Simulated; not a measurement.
# MnAl2N3: one candidate of a structure search, part 2 of 3

Aim: relax a trial structure of MnAl2N3 and see where it ends, then test the end with a random kick.

DFT PBE, scalar-relativistic, plane waves, PAW.

## (4) Final relaxation

The end of the coarse run is made exact in the group found at a tolerance of 0.06 Å and reduced to its primitive cell.

File input.yaml:

```yaml
crystal:
  lattice:
    - [3.4763631303, 0.0, 0.0]
    - [-1.7381815651, 3.0106187836, 0.0]
    - [0.0, 0.0, 8.3001219511]
  atoms:
    - { symbol: Mn, position: [0.0, 0.0, 0.5] }
    - { symbol: Al, position: [0.0, 0.0, 0.205653979] }
    - { symbol: Al, position: [0.0, 0.0, 0.794346021] }
    - { symbol: "N", position: [0.3333333333, 0.6666666667, 0.5], spin: 0.28 }
    - { symbol: "N", position: [0.6666666667, 0.3333333333, 0.5], spin: 0.28 }
    - { symbol: "N", position: [0.0, 0.0, 0.0] }
basis:
  ecutwfc: 420
kpoints:
  mp_grid: { grid: [12, 12, 6] }
hamiltonian:
  xc: pbe
scf:
  occupations: { method: gaussian, width: 0.1 }
output:
  forces: true
  stress: true
  eigenvalues: true
  populations: true
magnetization:
  spin_polarized: true
relax:
  adjacent_minimum: "off"
  f_tol: 0.01
  max_steps: 80
  cell: { stress_tol: 0.05 }
```

Launch:

```
dft run input.yaml --threads 1 --pin off --max-ram 2560MiB --backend cpu --events-out ev --progress --plain --runs-dir out
```

The program printed:

```text
Warning: RAYON_NUM_THREADS=1 ignored (pool sized by the plan → 1); use --threads N
Engine: dft, x86_64-unknown-linux-gnu
Pseudopotentials: kind: paw
Pseudopotential: Mn, paw, valence charge 15, recommended cutoff 420 eV (normal), Mn.paw
Pseudopotential: Al, paw, valence charge 3, recommended cutoff 420 eV (normal), Al.paw
Pseudopotential: N, paw, valence charge 5, recommended cutoff 420 eV (normal), N.paw
Functional definition: PBE
  parameter kappa = 0.804
  parameter beta = 0.06672455060314922
  exchange = pbe_x(kappa = kappa, mu = beta*pi^2/3)
  correlation = pbe_c(beta = beta)
Crystal: 6 atoms, lattice volume = 86.869 Å³
Basis set: ecut = 420 eV, 1677 PW (Γ), exchange–correlation on 48×48×120 points (8 copies of the dense FFT grid, shifted against one another)
Bands: 25, of which v1, the nominal top of the filled ones, is band 18 counted from 1 (17 counted from 0)
Symmetry: 24 space group operations
Space group: P6/mmm (ITA 191), of the structure as read, at distance tolerance 4.4e-5 Å
Magnetic group: BNS 191.233 (UNI 1463), of the structure as read, at distance tolerance 4.4e-5 Å
k-points: 76 of 864
Non-local potential: Mn, projectors of the file, l = 0: 3, l = 1: 2, l = 2: 3, l = 3: 1
Non-local potential: Al, projectors of the file, l = 0: 2, l = 1: 2, l = 2: 1
Non-local potential: N, projectors of the file, l = 0: 2, l = 1: 2, l = 2: 1
PAW form: soft (Blöchl's): semilocal exchange-correlation on the pseudo side does not see the compensation charge
PAW one-centre angular grid: Mn, 590 points (default); XC on 64 Gauss nodes
PAW one-centre angular grid: Al, 110 points (default); XC on 64 Gauss nodes
PAW one-centre angular grid: N, 110 points (default); XC on 64 Gauss nodes
Initial density: superposition of atomic densities (chi_scale 0.1, normalization cell, long waves kept (reshape's long-wave potential 0.31 eV rms))
Starting moments: Σ|m| = 0.56 μB on 2 of 6 sites
Initial wavefunctions: pseudopotential atomic-orbital guess
Functional: x = pbe(κ = 0.804, μ = 0.2195149727645171), c = pbe(β = 0.06672455060314922)
SCF iter   1: F=—  HF=-6117.899959 eV  |F-HF|=—  |Δ(HF+E_count)|=         —  Δρ=6.04e-2 (↑5.99e-2 ↓6.04e-2)  dr2=1.81e1  dr2_m=2.17e-2  M=0.406 μB ∫|m|=0.425 μB  β_m=0.30  ethr=3.10e-3  ⟨swp⟩=5.5  Hψ=16637  notcnv=0
Mixer restart at iter 1: flushing history
preconditioner: auto → Kerker (q_TF=auto, 2.356 Å⁻¹)  [metal: Δε(μ)=0.017 eV  Ē_g=8.401 eV  σ=0.100 eV  W_gap=0.10  n_scr=24 (ndim 8)  ℏωp=21.1 eV  f_vac=0.000  D(μ)=3.20/eV (n_scr^D=36)]
spin=Collinear: Kerker preconditioning applied to the charge; magnetization (m = ρ↑ − ρ↓) channel mixes plain (no charge-response kernel on spin).
SCF iter   2: F=—  HF=-6118.182713 eV  |F-HF|=—  |Δ(HF+E_count)|=   2.83e-1  Δρ=2.77e-2 (↑2.64e-2 ↓2.77e-2)  dr2=4.93e0  dr2_m=1.37e-2  M=0.450 μB ∫|m|=0.455 μB  β_m=0.41  ethr=3.10e-3  ⟨swp⟩=3.0  Hψ=9123  notcnv=0  defer=203
SCF iter   3: F=—  HF=-6119.082680 eV  |F-HF|=—  |Δ(HF+E_count)|=   9.00e-1  Δρ=1.94e-2 (↑1.94e-2 ↓1.90e-2)  dr2=4.50e0  dr2_m=1.44e-2  M=0.565 μB ∫|m|=0.574 μB  β_m=0.66  ethr=3.10e-3  ⟨swp⟩=2.2  Hψ=7240  notcnv=0  defer=200
SCF iter   4: F=—  HF=-6119.554908 eV  |F-HF|=—  |Δ(HF+E_count)|=   4.72e-1  Δρ=1.30e-2 (↑1.29e-2 ↓1.30e-2)  dr2=1.28e0  dr2_m=4.26e-3  M=0.578 μB ∫|m|=0.586 μB  β_m=0.75  ethr=3.10e-3  ⟨swp⟩=2.9  Hψ=6813  notcnv=0  defer=206
SCF iter   5: F=—  HF=-6119.191976 eV  |F-HF|=—  |Δ(HF+E_count)|=   3.63e-1  Δρ=8.76e-3 (↑7.33e-3 ↓8.76e-3)  dr2=6.33e-1  dr2_m=1.22e-3  M=0.708 μB ∫|m|=0.725 μB  β_m=0.71  ethr=3.10e-3  ⟨swp⟩=2.5  Hψ=7311  notcnv=0  defer=220
SCF iter   6: F=—  HF=-6119.281625 eV  |F-HF|=—  |Δ(HF+E_count)|=   8.96e-2  Δρ=1.91e-3 (↑1.91e-3 ↓1.74e-3)  dr2=1.46e-2  dr2_m=6.81e-4  M=0.671 μB ∫|m|=0.694 μB  β_m=0.79  ethr=1.76e-3  ⟨swp⟩=2.0  Hψ=4567  notcnv=0  defer=221
SCF iter   7: F=—  HF=-6119.297435 eV  |F-HF|=—  |Δ(HF+E_count)|=         —  Δρ=3.33e-3 (↑3.33e-3 ↓1.93e-3)  dr2=4.97e-3  dr2_m=4.99e-3  M=0.656 μB ∫|m|=0.751 μB  β_m=0.79  ethr=4.05e-5  ⟨swp⟩=2.4  Hψ=5521  notcnv=0  defer=221
Mixer restart at iter 7: flushing history
SCF iter   8: F=—  HF=-6119.299688 eV  |F-HF|=—  |Δ(HF+E_count)|=   2.25e-3  Δρ=2.39e-3 (↑7.09e-4 ↓2.39e-3)  dr2=3.02e-3  dr2_m=1.56e-3  M=0.659 μB ∫|m|=0.791 μB  β_m=0.90  ethr=1.38e-5  ⟨swp⟩=2.0  Hψ=7254  notcnv=0  defer=222
SCF iter   9: F=—  HF=-6119.300348 eV  |F-HF|=—  |Δ(HF+E_count)|=   6.60e-4  Δρ=2.41e-3 (↑2.41e-3 ↓8.42e-4)  dr2=8.31e-3  dr2_m=5.83e-4  M=0.657 μB ∫|m|=0.821 μB  β_m=0.78  ethr=8.38e-6  ⟨swp⟩=2.0  Hψ=8019  notcnv=0  defer=214
SCF iter  10: F=—  HF=-6119.299631 eV  |F-HF|=—  |Δ(HF+E_count)|=   7.17e-4  Δρ=3.03e-4 (↑3.03e-4 ↓2.68e-4)  dr2=4.16e-4  dr2_m=1.83e-5  M=0.665 μB ∫|m|=0.849 μB  β_m=0.78  ethr=8.38e-6  ⟨swp⟩=2.0  Hψ=7416  notcnv=0  defer=207
SCF iter  11: F=—  HF=-6119.299647 eV  |F-HF|=—  |Δ(HF+E_count)|=   1.66e-5  Δρ=2.11e-4 (↑1.53e-4 ↓2.11e-4)  dr2=2.15e-4  dr2_m=4.50e-6  M=0.666 μB ∫|m|=0.855 μB  β_m=0.88  ethr=1.16e-6  ⟨swp⟩=2.0  Hψ=4697  notcnv=0  defer=204
SCF iter  12: F=—  HF=-6119.299675 eV  |F-HF|=—  |Δ(HF+E_count)|=   2.76e-5  Δρ=1.45e-4 (↑1.24e-4 ↓1.45e-4)  dr2=1.70e-4  dr2_m=1.30e-6  M=0.668 μB ∫|m|=0.859 μB  β_m=0.80  ethr=5.96e-7  ⟨swp⟩=1.4  Hψ=3932  notcnv=0  defer=204
SCF iter  13: F=—  HF=-6119.299668 eV  |F-HF|=—  |Δ(HF+E_count)|=   6.65e-6  Δρ=2.56e-5 (↑2.56e-5 ↓1.70e-5)  dr2=4.13e-6  dr2_m=1.70e-7  M=0.669 μB ∫|m|=0.864 μB  β_m=0.90  ethr=4.73e-7  ⟨swp⟩=1.4  Hψ=3879  notcnv=0  defer=204
SCF iter  14: F=—  HF=-6119.299215 eV  |F-HF|=—  |Δ(HF+E_count)|=   4.53e-4  Δρ=1.39e-5 (↑1.39e-5 ↓1.09e-5)  dr2=5.51e-7  dr2_m=3.35e-8  M=0.669 μB ∫|m|=0.866 μB  β_m=0.95  ethr=1.15e-8  ⟨swp⟩=2.0  Hψ=5708  notcnv=0  defer=204
SCF iter  15: F=—  HF=-6119.299215 eV  |F-HF|=—  |Δ(HF+E_count)|=   1.54e-7  Δρ=5.78e-6 (↑5.78e-6 ↓4.34e-6)  dr2=9.86e-8  dr2_m=7.99e-9  M=0.670 μB ∫|m|=0.866 μB  β_m=0.98  ethr=1.53e-9  ⟨swp⟩=2.0  Hψ=5493  notcnv=0  defer=204
SCF iter  16: F=—  HF=-6119.299215 eV  |F-HF|=—  |Δ(HF+E_count)|=   1.80e-8  Δρ=1.77e-6 (↑1.77e-6 ↓1.61e-6)  dr2=5.70e-9  dr2_m=6.03e-10  M=0.670 μB ∫|m|=0.866 μB  β_m=0.99  ethr=2.74e-10  ⟨swp⟩=2.1  Hψ=5244  notcnv=0  defer=204
SCF iter  17: F=-6119.299215 eV  HF=-6119.299215 eV  |F-HF|=2.04e-9  |Δ(HF+E_count)|=   3.92e-9  Δρ=7.49e-7 (↑6.64e-7 ↓7.49e-7)  dr2=2.37e-9  dr2_m=9.14e-11  M=0.670 μB ∫|m|=0.866 μB  ethr=1.58e-11  ⟨swp⟩=7.2  Hψ=14977  notcnv=0
SCF 1 converged in 17 iterations: F = -6119.299215 eV  dr2 = 2.37e-9
relax step   1: F+E_penalty+E_count = -6119.29921516 eV  Δ(F+E_penalty+E_count) = +0.000e0 eV  max|allowed force component| = 1.327e-2 eV/Å  Δτ_max = 0.0000 Å  P = +0.373 GPa  Ω = 86.869 Å³  (17 SCF iters, dr2 threshold 1.00e-7 eV, accepted)
[... 20 lines left out ...]
relax step   2: F+E_penalty+E_count = -6119.29931747 eV  Δ(F+E_penalty+E_count) = -1.023e-4 eV  max|allowed force component| = 1.047e-2 eV/Å  Δτ_max = 0.0002 Å  P = +0.182 GPa  Ω = 87.031 Å³  energy of the carried Pulay correction = -3.158e-4 eV  (13 SCF iters, dr2 threshold 6.00e-7 eV, accepted)
[... 14 lines left out ...]
relax step   3: F+E_penalty+E_count = -6119.29920418 eV  Δ(F+E_penalty+E_count) = +1.133e-4 eV  max|allowed force component| = 4.443e-4 eV/Å  Δτ_max = 0.0011 Å  P = -0.039 GPa  Ω = 87.219 Å³  energy of the carried Pulay correction = -6.793e-4 eV  (10 SCF iters, dr2 threshold 2.22e-7 eV, accepted)
[... 13 lines left out ...]
relax step   4: F+E_penalty+E_count = -6119.29926902 eV  Δ(F+E_penalty+E_count) = -6.484e-5 eV  max|allowed force component| = 1.919e-2 eV/Å  Δτ_max = 0.0002 Å  P = +0.027 GPa  Ω = 87.188 Å³  energy of the carried Pulay correction = -6.205e-4 eV  (9 SCF iters, dr2 threshold 3.12e-8 eV, accepted)
[... 14 lines left out ...]
relax step   5: F+E_penalty+E_count = -6119.29928685 eV  Δ(F+E_penalty+E_count) = -1.783e-5 eV  max|allowed force component| = 2.392e-3 eV/Å  Δτ_max = 0.0006 Å  P = +0.003 GPa  Ω = 87.185 Å³  energy of the carried Pulay correction = -6.137e-4 eV  (10 SCF iters, dr2 threshold 2.30e-8 eV, accepted)
[... 15 lines left out ...]
relax step   6: F+E_penalty+E_count = -6119.29988771 eV  Δ(F+E_penalty+E_count) = -6.009e-4 eV  max|allowed force component| = 2.452e-3 eV/Å  Δτ_max = 0.0000 Å  P = +0.015 GPa  Ω = 87.185 Å³  stress off target by 2.20e-2 GPa  SCF on the basis re-selected at this cell (its energy is not comparable with the rows above)  (11 SCF iters)
basis re-selected at this cell: Δ(F+E_penalty+E_count) = -6.009e-4 eV, ΔP = +0.012 GPa vs the last step (what re-selecting the basis moved, of the pressure what is left beyond the Pulay correction that the steps carried, after the strain that the cell walked since its last selection, with what the two solves' SCF thresholds leave and, on support functions, any second-order correction that the steps lacked; it is no measure of the basis error at this ecutwfc). This SCF's stress stands 2.20e-2 GPa from its target on what of the cell is left free (relax.cell.stress_tol is 5.00e-2 GPa) and its largest allowed force component is 2.45e-3 eV/Å (relax.f_tol is 1.00e-2 eV/Å): within both
SCF converged after 11 iterations
Magnetization: 0.6748 μB (18.3374 up, 17.6626 down)
Absolute magnetization: 0.8713 μB (∫|ρ↑−ρ↓|, with the PAW one-centre terms)
Spin contamination: 0.0259 ħ² per cell (⟨S²⟩ above its minimum at these occupations)
Per-site moments (μB) at R_I (Å): [(-0.08154218606341025, 0.8298933201719715), (0.006273435471018612, 0.7041694516933238), (0.006273435471018687, 0.7041694516933242), (0.2538450425740277, 0.8298933201719715), (0.2538450425740278, 0.8298933201719715), (0.027225994074496957, 0.7041694516933238)]
Free energy (F): -6119.299888 eV
Harris-Foulkes:  -6119.299888 eV  (|F-HF|=1.09e-11)
Internal energy: -6119.286257 eV  (E = F + TS)
E sigma→0 (E₀):  -6119.293073 eV
Entropy (-TS):   -0.013630 eV (-2.272 meV/atom)
Fermi energy:    6.261407 eV
--- Per-component energies (eV) ---
  E_band       = -374.562292
  E_kinetic    = 728.468539
  E_local      = -5606.500970  (includes V_loc(G=0)·N_el)
  E_nonlocal   = 397.117636
  E_hartree    = 2442.894549
  E_xc         = -368.731545
  E_vxc        = -426.209735  (∫ρ·V_xc dr)
  E_paw        = -2609.678173  (= ΣΔE_a)
  E_vpaw       = -353.227423  (= ΣTr[D̂ρ^β])
  E_aug_tail   = 0.000252  (compensation charges beyond the density's cutoff)
  E_ewald      = -1102.856545
  E_smearing   = -0.013630  (= −TS)
  E_closure    = 0.000000  (closes the sum)
  Σ components = -6119.299888   (vs F -6119.299888, Δ=0.00e0)
--- Forces (eV/Å), atoms counted from 1 ---
  atom   1  Mn     0.00000000    -0.00000000     0.00000000
  atom   2  Al     0.00000000    -0.00000000    -0.00245235
  atom   3  Al     0.00000000     0.00000000     0.00245235
  atom   4  N     -0.00000000    -0.00000000    -0.00000000
  atom   5  N      0.00000000     0.00000000     0.00000000
  atom   6  N      0.00000000     0.00000000     0.00000000
  max |Σ_I F_I| component: 3.70e-17 eV/Å
--- Stress (GPa, compression-positive) ---
        0.021975      -0.000000       0.000000
       -0.000000       0.021975       0.000000
        0.000000       0.000000       0.000861
  P = ⅓ Tr σ = 0.0149 GPa (0.149 kbar)
--- Band table (eV; the first three rows and the last of 152) ---
  k-point 0 ↑: bands = ["-73.1968", "-41.9859", "-41.9859", "-41.8872", "-11.5077", "-7.2323", "-3.9300", "-1.1874", "-0.7181", "-0.7181", "1.3784", "1.3812", "5.4882", "5.4882", "6.0222", "6.0582", "6.0582", "6.0584", "6.2346", "6.3273", "6.3273", "9.4412", "9.4412", "11.4384", "12.3097"]
  k-point 1 ↑: bands = ["-73.1968", "-41.9859", "-41.9859", "-41.8872", "-11.5076", "-7.2337", "-3.9300", "-1.1055", "-0.7182", "-0.7182", "0.6866", "2.1149", "5.4623", "5.4862", "5.4862", "6.0651", "6.0651", "6.2345", "6.3227", "6.3227", "6.5070", "9.4411", "9.4411", "11.2983", "12.4486"]
  k-point 2 ↑: bands = ["-73.1968", "-41.9859", "-41.9859", "-41.8872", "-11.5074", "-7.2365", "-3.9301", "-0.8690", "-0.7184", "-0.7184", "0.0743", "2.8215", "4.8473", "5.4821", "5.4821", "6.0794", "6.0794", "6.2335", "6.3122", "6.3122", "6.8150", "9.4411", "9.4411", "11.0859", "12.6562"]
  k-point 75 ↓: bands = ["-73.2931", "-42.1082", "-42.1082", "-41.9686", "-8.1763", "-8.1763", "-6.6505", "-1.3386", "1.5344", "2.3500", "2.3500", "3.6630", "3.6630", "3.9387", "4.2251", "4.2251", "5.2613", "7.2620", "7.2620", "7.2628", "7.2628", "8.5708", "8.5708", "9.5984", "9.7262"]
--- Relaxed structure (5 steps of the walk, 5 accepted, 1 SCFs on fresh bases) ---
  F+E_penalty+E_count = -6119.29988771 eV   max|allowed force component| = 2.452e-3 eV/Å   (the final SCF, on the basis selected at the relaxed cell)
  cell:  # Å, volume = 87.1849 Å³
    - [3.4846482312724376, -2.893618732461836e-11, 6.683184336952362e-31]
    - [-1.7423241156111589, 3.0177938915489104, -6.971033901398735e-20]
    - [-2.40627490286667e-34, -1.9218783800056738e-19, 8.290726990565979]
  atoms:
    - { symbol: Mn, position: [1.925929944387236e-34, -1.986115255149337e-34, 0.49999999999999994] }
    - { symbol: Al, position: [-6.326831051270193e-21, -1.2653662102722967e-20, 0.2059020228977466] }
    - { symbol: Al, position: [6.3268310512704616e-21, 1.2653662102722448e-20, 0.7940979771022533] }
    - { symbol: N, position: [0.3333333333333332, 0.6666666666666666, 0.49999999999999994] }
    - { symbol: N, position: [0.6666666666666666, 0.3333333333333333, 0.49999999999999994] }
    - { symbol: N, position: [-2.753815012289976e-34, -5.219874883890723e-36, 5.442702021292871e-22] }
--- Löwdin populations: 6 sites ---
  site symbol       q [e]    m [muB]
     0     Mn     14.2967    -0.1184
     1     Al      2.4813     0.0609
     2     Al      2.4813     0.0609
     3      N      5.3638     0.3175
     4      N      5.3638     0.3175
     5      N      5.8218     0.0359
  spilling = 0.005312 (of n_electrons = 36.000000)
```

Run time: 2.4 min. Hardware: 1 thread of Intel Xeon at 2.70GHz, shared host; peak memory 0.59 GiB.

Relaxation path:

| step | E - E(step 1) (eV/cell) | largest force component (eV/Å) | pressure (GPa) | volume (Å³) |
| --- | --- | --- | --- | --- |
| 1 | 0.0000 | 0.0133 | 0.37 | 86.87 |
| 2 | -0.0001 | 0.0105 | 0.18 | 87.03 |
| 3 | 0.0000 | 0.0004 | -0.04 | 87.22 |
| 4 | -0.0001 | 0.0192 | 0.03 | 87.19 |
| 5 | -0.0001 | 0.0024 | 0.00 | 87.18 |
| 6 | -0.0007 | 0.0025 | 0.01 | 87.18 |

Step 1 is the start. Step 6 repeats the geometry before it on a plane-wave basis chosen anew for that cell, so its energy need not be comparable with the rows above.

|  | before | after | change |
| --- | --- | --- | --- |
| a (Å) | 3.476 | 3.485 | +0.2 % |
| b (Å) | 3.476 | 3.485 | +0.2 % |
| c (Å) | 8.300 | 8.291 | -0.1 % |
| volume (Å³/atom) | 14.48 | 14.53 | +0.4 % |
| shortest distance (Å) | 1.707 | 1.707 | 0.0 % |
| space group (0.01 Å) | P6/mmm | P6/mmm | same |

Forces and stress were held to the start's 24 operations: a distortion of lower symmetry was not tested.

By site:

| atom | moment in the atom's sphere (μB) | Löwdin electrons |
| --- | --- | --- |
| Mn1 | -0.08 | 14.30 |
| Al2 | 0.01 | 2.48 |
| Al3 | 0.01 | 2.48 |
| N4 | 0.25 | 5.36 |
| N5 | 0.25 | 5.36 |
| N6 | 0.03 | 5.82 |

The Löwdin counts miss 0.19 of the 36 electrons, which the atomic orbitals do not span, so they are no charges.

## (5) Reference for the kick test

File input.yaml:

```yaml
crystal:
  lattice:
    - [3.4846482313, 0.0, 0.0]
    - [-1.7423241156, 3.0177938915, 0.0]
    - [0.0, 0.0, 16.5814539811]
  atoms:
    - { symbol: Mn, position: [0.0, 1.0, 0.25] }
    - { symbol: Mn, position: [0.0, 0.0, 0.75] }
    - { symbol: Al, position: [0.0, 1.0, 0.1029510114] }
    - { symbol: Al, position: [0.0, 0.0, 0.6029510114] }
    - { symbol: Al, position: [0.0, 0.0, 0.3970489886] }
    - { symbol: Al, position: [0.0, 0.0, 0.8970489886] }
    - { symbol: "N", position: [0.3333333333, 0.6666666667, 0.25], spin: 0.28 }
    - { symbol: "N", position: [0.3333333333, 0.6666666667, 0.75], spin: 0.28 }
    - { symbol: "N", position: [0.6666666667, 0.3333333333, 0.25], spin: 0.28 }
    - { symbol: "N", position: [0.6666666667, 0.3333333333, 0.75], spin: 0.28 }
    - { symbol: "N", position: [0.0, 0.0, 0.0] }
    - { symbol: "N", position: [1.0, 0.0, 0.5] }
basis:
  ecutwfc: 420
kpoints:
  mp_grid: { grid: [6, 6, 2] }
hamiltonian:
  xc: pbe
scf:
  occupations: { method: gaussian, width: 0.2 }
  lower_state_search: "off"
output:
  forces: true
  stress: true
  eigenvalues: true
  populations: true
magnetization:
  spin_polarized: true
```

Launch:

```
dft run input.yaml --threads 1 --pin off --max-ram 2560MiB --backend cpu --events-out ev --progress --plain --runs-dir out
```

The program printed, cut to the lines that bear on the results:

```text
Warning: RAYON_NUM_THREADS=1 ignored (pool sized by the plan → 1); use --threads N
[...]
[... 5 set-up lines as earlier in the session ...]
[...]
Crystal: 12 atoms, lattice volume = 174.370 Å³
[...]
--- Löwdin populations: 12 sites ---
  site symbol       q [e]    m [muB]
     0     Mn     14.2965     0.0227
     1     Mn     14.2965     0.0227
     2     Al      2.4817     0.0361
     3     Al      2.4817     0.0361
     4     Al      2.4817     0.0361
     5     Al      2.4817     0.0361
     6      N      5.3646     0.2775
     7      N      5.3646     0.2775
     8      N      5.3646     0.2775
     9      N      5.3646     0.2775
    10      N      5.8201     0.0215
    11      N      5.8201     0.0215
  spilling = 0.005301 (of n_electrons = 72.000000)
```

It took 27 s on 1 thread of Intel Xeon at 2.70GHz, shared host; peak memory 0.57 GiB.

Site by site:

```csv
atom,moment in the atom's sphere (μB),Löwdin electrons
Mn1,0.04,14.30
Mn2,0.04,14.30
Al3,0.00,2.48
Al4,0.00,2.48
Al5,0.00,2.48
Al6,0.00,2.48
N7,0.22,5.36
N8,0.22,5.36
N9,0.22,5.36
N10,0.22,5.36
N11,0.02,5.82
N12,0.02,5.82
```

The Löwdin counts miss 0.38 of the 72 electrons, which the atomic orbitals do not span, so they are no charges.

The cell holds 12 atoms, 2 times the relaxed one.

(Continued in part 3 of 3.)
